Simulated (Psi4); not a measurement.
# GaSiH4F (SMILES [F][GaH][SiH3]): PBE/def2-SVP

What is the vertical ionisation energy of GaSiH4F at PBE/def2-SVP? 

The results are computed with Psi4 1.11.

## 1. Starting point

The species is GaSiH4F (7 atoms), meant as a singlet with charge 0. SMILES: `[F][GaH][SiH3]`. The coordinates come from a PBE0-D4/def2-TZVP relaxation.

Bond lengths: F1–Ga2 1.766 Å, Ga2–Si3 2.406 Å, Ga2–H4 1.565 Å, Si3–H5 1.487 Å, Si3–H6 1.487 Å, Si3–H7 1.487 Å. Angles: F1–Ga2–Si3 112.7°, F1–Ga2–H4 112.3°, Si3–Ga2–H4 135.0°, Ga2–Si3–H5 109.4°, Ga2–Si3–H6 111.2°, Ga2–Si3–H7 109.6°, H5–Si3–H6 108.8°, H5–Si3–H7 108.9°, H6–Si3–H7 108.9°.

## 2. Energy and gradient at PBE/def2-SVP

fgah4si.xyz

```xyz
7
FGaH4Si
F      0.231600    -2.152100     1.342200
Ga     0.019100    -0.400000     1.279300
Si    -0.029700     0.450800    -0.970800
H     -0.096900     0.235400     2.704700
H     -1.196100    -0.125700    -1.691600
H     -0.144400     1.933400    -0.983000
H      1.216400     0.058100    -1.680800
```

calc.py

```python
import psi4

psi4.set_memory('1600 MB')
psi4.set_num_threads(1)
psi4.set_output_file('fgah4si.out', False)

with open('fgah4si.xyz') as f:
    atoms = ''.join(f.readlines()[2:])
mol = psi4.geometry('0 1\n' + atoms + 'symmetry c1\nno_reorient\nno_com')

options = {'basis': 'def2-SVP', 'puream': True, 'e_convergence': 1e-09, 'd_convergence': 1e-08, 'scf_type': 'pk', 'dft_radial_points': 99, 'dft_spherical_points': 590}
psi4.set_options(options)

energy_value, wavefunction = psi4.gradient('pbe', molecule=mol, return_wfn=True)
psi4.oeprop(wavefunction, 'MAYER_INDICES', 'WIBERG_LOWDIN_INDICES', 'LOWDIN_CHARGES')
print('gradient / Eh bohr^-1')
print(energy_value.np.round(6))
print(f'energy = {wavefunction.energy():.10f} Eh')
for k, v in sorted(psi4.core.scalar_variables().items()):
    print(f'{k:45s} {v:18.10f}')
```

The run is started by

```
$ python calc.py
```

fgah4si.out:

```text
[...]
  Running in c1 symmetry.
[...]
  Nuclear repulsion =  246.997178545031232
[...]
  Multiplicity = 1
[...]
  Nalpha       = 29
  Nbeta        = 29
[...]
    Number of basis functions: 84
[...]
   @RKS iter   1: -2313.80207013541622   -1.56003e+00   3.06274e-02 DIIS/ADIIS
[...]
   @RKS iter  13: -2315.65603613051371   -1.13687e-11   4.46100e-09 DIIS
[...]
    Orbital Energies [Eh]
    ---------------------
    Doubly Occupied:
       1A   -370.918144     2A    -65.406165     3A    -45.337852
       4A    -40.195743     5A    -40.191574     6A    -40.191358
       7A    -24.209741     8A     -5.288017     9A     -5.063870
      10A     -3.622933    11A     -3.612594    12A     -3.610584
      13A     -3.478112    14A     -3.477686    15A     -3.477654
      16A     -0.995545    17A     -0.754050    18A     -0.751899
      19A     -0.749900    20A     -0.745380    21A     -0.741348
      22A     -0.498489    23A     -0.408475    24A     -0.330426
      25A     -0.324218    26A     -0.315165    27A     -0.312391
      28A     -0.310578    29A     -0.248646
[...]
  @RKS Final Energy: -2315.65603613051371
   => Energetics <=
    Nuclear Repulsion Energy =            246.9971785450312325
    One-Electron Energy =               -3718.7501070833627637
    Two-Electron Energy =                1263.4226683534891436
    DFT Exchange-Correlation Energy =    -107.3257759456711540
    Empirical Dispersion Energy =           0.0000000000000000
    VV10 Nonlocal Energy =                  0.0000000000000000
    Total Energy =                      -2315.6560361305137121
[...]
 Multipole Moments:
 ------------------------------------------------------------------------------------
     Multipole            Electronic (a.u.)      Nuclear  (a.u.)        Total (a.u.)
 ------------------------------------------------------------------------------------
 L = 1.  Multiply by 2.5417464519 to convert [e a0] to [Debye]
 Dipole X            :         -3.9403013            3.8544744           -0.0858269
 Dipole Y            :         44.8779332          -44.1373882            0.7405449
 Dipole Z            :        -69.1169525           68.9678226           -0.1491299
 Magnitude           :                                                    0.7602715
[...]
  -Total Gradient:
     Atom            X                  Y                   Z
    ------   -----------------  -----------------  -----------------
       1       -0.000960051666     0.008057480368    -0.001052466494
       2        0.000631918864    -0.005754083315     0.003159211301
       3       -0.000059802734     0.000999725243    -0.004789535144
       4        0.000275664772    -0.001373056830    -0.004170287740
       5        0.004880700709     0.002515422192     0.003267732228
       6        0.000493084498    -0.006321661462     0.000261271157
       7       -0.005246061877     0.001748182360     0.003241682892
[...]
```

On the terminal:

```text
gradient / Eh bohr^-1
[[-9.600e-04  8.057e-03 -1.052e-03]
 [ 6.320e-04 -5.754e-03  3.159e-03]
 [-6.000e-05  1.000e-03 -4.790e-03]
 [ 2.760e-04 -1.373e-03 -4.170e-03]
 [ 4.881e-03  2.515e-03  3.268e-03]
 [ 4.930e-04 -6.322e-03  2.610e-04]
 [-5.246e-03  1.748e-03  3.242e-03]]
energy = -2315.6560361305 Eh
CURRENT ENERGY                                  -2315.6560361305
CURRENT REFERENCE ENERGY                        -2315.6560361305
DD SOLVATION ENERGY                                 0.0000000000
DFT FUNCTIONAL TOTAL ENERGY                     -2315.6560361305
DFT TOTAL ENERGY                                -2315.6560361305
DFT VV10 ENERGY                                     0.0000000000
DFT XC ENERGY                                    -107.3257759457
GRID ELECTRONS ALPHA                               28.9999993135
GRID ELECTRONS BETA                                28.9999993135
GRID ELECTRONS TOTAL                               57.9999986270
NUCLEAR REPULSION ENERGY                          246.9971785450
ONE-ELECTRON ENERGY                             -3718.7501070834
PCM POLARIZATION ENERGY                             0.0000000000
PE ENERGY                                           0.0000000000
SCF ITERATION ENERGY                            -2315.6560361305
SCF ITERATIONS                                     13.0000000000
SCF TOTAL ENERGY                                -2315.6560361305
TWO-ELECTRON ENERGY                              1263.4226683535
XC GRID RADIAL POINTS                              99.0000000000
XC GRID SPHERICAL POINTS                          590.0000000000
XC GRID TOTAL POINTS                           389935.0000000000
```

Run time: 13 s. Hardware: 1 thread of Intel Xeon 6975P-C (Granite Rapids), shared host; peak memory 1 GiB.

## 3. The doublet cation: a single-point energy at UPBE/def2-SVP

input.in

```
memory 1600 MB

molecule {
  1 2
  F      0.43766057    -4.06687959     2.53639040
  Ga     0.03609377    -0.75589045     2.41752663
  Si    -0.05612487     0.85188854    -1.83454612
  H     -0.18311446     0.44484153     5.11114225
  H     -2.26030142    -0.23753857    -3.19666071
  H     -0.27287645     3.65359649    -1.85760078
  H      2.29866286     0.10979309    -3.17625167
  units bohr
  symmetry c1
  no_reorient
  no_com
}

set globals {
  basis                def2-SVP
  reference            uks
  puream               true
  e_convergence        1e-09
  d_convergence        1e-08
  scf_type             pk
  dft_radial_points    99
  dft_spherical_points 590
  maxiter              100
}

result, w = energy('pbe', return_wfn=True)
oeprop(w, 'DIPOLE', 'QUADRUPOLE', 'MAYER_INDICES', title='PBE')
print_variables()
```

The run is started by

```
$ psi4 -i input.in -o input.out -n 1
```

input.out:

```text
[...]
  Running in c1 symmetry.
[...]
  Nuclear repulsion =  246.997178774620238
[...]
  Multiplicity = 2
[...]
  Nalpha       = 29
  Nbeta        = 28
[...]
    Number of basis functions: 84
[...]
   @UKS iter   1: -2313.45506206906748   -1.21303e+00   3.08567e-02 DIIS/ADIIS
[...]
   @UKS iter  16: -2315.29448860949105   -2.72848e-12   9.07054e-09 DIIS
[...]
   @S^2 Observed:                7.540168103E-01
[...]
    Orbital Energies [Eh]
    ---------------------
    Alpha Occupied:
       1A   -371.180846     2A    -65.645171     3A    -45.599895
       4A    -40.456969     5A    -40.454727     6A    -40.453453
       7A    -24.461924     8A     -5.550057     9A     -5.302970
      10A     -3.882359    11A     -3.876571    12A     -3.873276
      13A     -3.722300    14A     -3.714475    15A     -3.714372
      16A     -1.241172    17A     -1.016038    18A     -1.012797
      19A     -1.009882    20A     -1.009794    21A     -1.002459
      22A     -0.732262    23A     -0.651161    24A     -0.578032
      25A     -0.555704    26A     -0.549005    27A     -0.532739
      28A     -0.529542    29A     -0.507926
    Alpha Virtual:
[...]
  @UKS Final Energy: -2315.29448860949105
   => Energetics <=
    Nuclear Repulsion Energy =            246.9971787746202381
    One-Electron Energy =               -3704.3736711971941986
    Two-Electron Energy =                1249.0837616695421275
    DFT Exchange-Correlation Energy =    -107.0017578564594629
    Empirical Dispersion Energy =           0.0000000000000000
    VV10 Nonlocal Energy =                  0.0000000000000000
    Total Energy =                      -2315.2944886094910544
[...]
 Multipole Moments:
 ------------------------------------------------------------------------------------
     Multipole            Electronic (a.u.)      Nuclear  (a.u.)        Total (a.u.)
 ------------------------------------------------------------------------------------
 L = 1.  Multiply by 2.5417464519 to convert [e a0] to [Debye]
 Dipole X            :         -3.9438051            3.8544744           -0.0893307
 Dipole Y            :         44.7451851          -44.1373882            0.6077969
 Dipole Z            :        -68.2606385           68.9678225            0.7071841
 Magnitude           :                                                    0.9367531
 L = 2.  Multiply by 1.3450342976 to convert [e a0^2] to [Debye ang]
 Quadrupole XX       :        -34.8660537           12.3092125          -22.5568412
 Quadrupole XY       :         18.2521709          -17.8235077            0.4286631
[...]
```

Run time: 16 s. Hardware: 1 thread of Intel Xeon 6975P-C (Granite Rapids), shared host; peak memory 1 GiB.

## 4. Outcome

Level: PBE/def2-SVP.

```
                                          quantity           value
                     singlet GaSiH4F: total energy  -2315.65604 Eh
                    singlet GaSiH4F: dipole moment          1.93 D
                      singlet GaSiH4F: HOMO energy        -6.77 eV
                      singlet GaSiH4F: LUMO energy        -2.61 eV
                    singlet GaSiH4F: HOMO–LUMO gap         4.15 eV
         singlet GaSiH4F: largest force on an atom      0.421 eV/Å
                      doublet cation: total energy  -2315.29449 Eh
doublet cation: HOMO energy (highest over α and β)       -13.82 eV
 doublet cation: LUMO energy (lowest over α and β)       -12.90 eV
                              doublet cation: ⟨S²⟩           0.754
vertical ionisation energy (to the doublet cation)        9.838 eV
```

What this shows: Removing an electron at fixed nuclei costs 9.84 eV (949 kJ/mol). The largest force (singlet GaSiH4F) is 0.42 eV/Å: the shape isn't a stationary point for this species at this level. −ε(HOMO) before ionisation, 6.77 eV, is 3.07 eV below this ionisation energy.
